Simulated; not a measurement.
A first try at the interaction energy of a dimer with the counterpoise correction of C2H3I, SMILES C=CI, using the Python package of the program (0.2.0).

`c2h3i_dimer.py`:
```python
"""Interaction energy of two C2H3I molecules, with the counterpoise correction."""

import dft as az

BASIS_SET = "def2-SVPD"
XC = "r2scan"

FIRST = [
    ("C", (-0.6236, 0.0745, -0.454)),
    ("C", (0.3671, 0.1598, 0.4055)),
    ("I", (1.8559, -1.3181, 0.607)),
    ("H", (-0.7466, -0.7612, -1.1213)),
    ("H", (-1.3607, 0.8584, -0.5178)),
    ("H", (0.5079, 0.9866, 1.0805)),
]
SECOND = [
    ("C", (2.5135, -0.3004, 4.0905)),
    ("C", (2.2235, -1.1645, 5.0374)),
    ("I", (0.3226, -1.3022, 5.937)),
    ("H", (1.7966, 0.4033, 3.7034)),
    ("H", (3.5023, -0.27, 3.6626)),
    ("H", (2.9253, -1.8761, 5.4375)),
]

def energy(atoms, ghosts=()):
    molecule = az.Crystal.molecule()
    for symbol, xyz in atoms:
        molecule = molecule.atom(symbol, xyz)
    calc = (
        molecule.calculation()
        .basis(gaussian=BASIS_SET)
        .functional(XC)
    )
    deck = calc.input()
    if ghosts:
        deck = deck.set(az.key.basis.gaussian.ghost_atoms, [{"symbol": s, "position_ang": list(xyz)} for s, xyz in ghosts])
    return az.Session.from_dict(deck).plan().execute().report()["free_energy_ev"]


def main() -> None:
    # monomers in their own basis and in the basis of the dimer
    both = energy(FIRST + SECOND)
    alone = energy(FIRST) + energy(SECOND)
    ghosted = energy(FIRST, SECOND) + energy(SECOND, FIRST)
    print(f"dimer {both:.6f} eV")
    print(f"interaction, uncorrected   {96.485332 * (both - alone):8.3f} kJ/mol")
    print(f"interaction, counterpoise  {96.485332 * (both - ghosted):8.3f} kJ/mol")
    print(f"basis-set superposition    {96.485332 * (alone - ghosted):8.3f} kJ/mol")


if __name__ == "__main__":
    main()
```

```console
$ python c2h3i_dimer.py
Traceback (most recent call last):
  File "c2h3i_dimer.py", line 52, in <module>
    main()
    ~~~~^^
  File "c2h3i_dimer.py", line 42, in main
    both = energy(FIRST + SECOND)
  File "c2h3i_dimer.py", line 37, in energy
    return az.Session.from_dict(deck).plan().execute().report()["free_energy_ev"]
           ~~~~~~~~~~~~~~~~~~~~~~~~~~~~~~~~~~~~~~~~~~~~~~~~~~^^
TypeError: 'dict' object is not callable
$ echo $?
1
```

What is wrong, and how is it mended?

The fault: report is a dict, not a method. The change:

```diff
--- before
+++ after
@@ -36,3 +36,3 @@
         deck = deck.set(az.key.basis.gaussian.ghost_atoms, [{"symbol": s, "position_ang": list(xyz)} for s, xyz in ghosts])
-    return az.Session.from_dict(deck).plan().execute().report()["free_energy_ev"]
+    return az.Session.from_dict(deck).plan().execute().report["free_energy_ev"]
```

The mended script runs so:

`python c2h3i_dimer.py` gives:
```text
dimer -20446.223024 eV
interaction, uncorrected     -0.847 kJ/mol
interaction, counterpoise     0.760 kJ/mol
basis-set superposition       1.607 kJ/mol
```

What to keep in mind:
- Total energies depend on the basis set; only differences at equal settings carry meaning.
- The dimer is a generated trial pose of unrelaxed monomers, not a minimum, so the figure is no binding energy, and the basis set is small.
- def2 sets replace the cores of elements past krypton by effective core potentials.
- This level lacks the dispersion part of the attraction (electrostatics and induction are there), which can decide the sign where the interaction is weak.
- Run time: 54 s on 1 thread of Arm Neoverse V1 (shared host), peak memory 0.36 GiB.
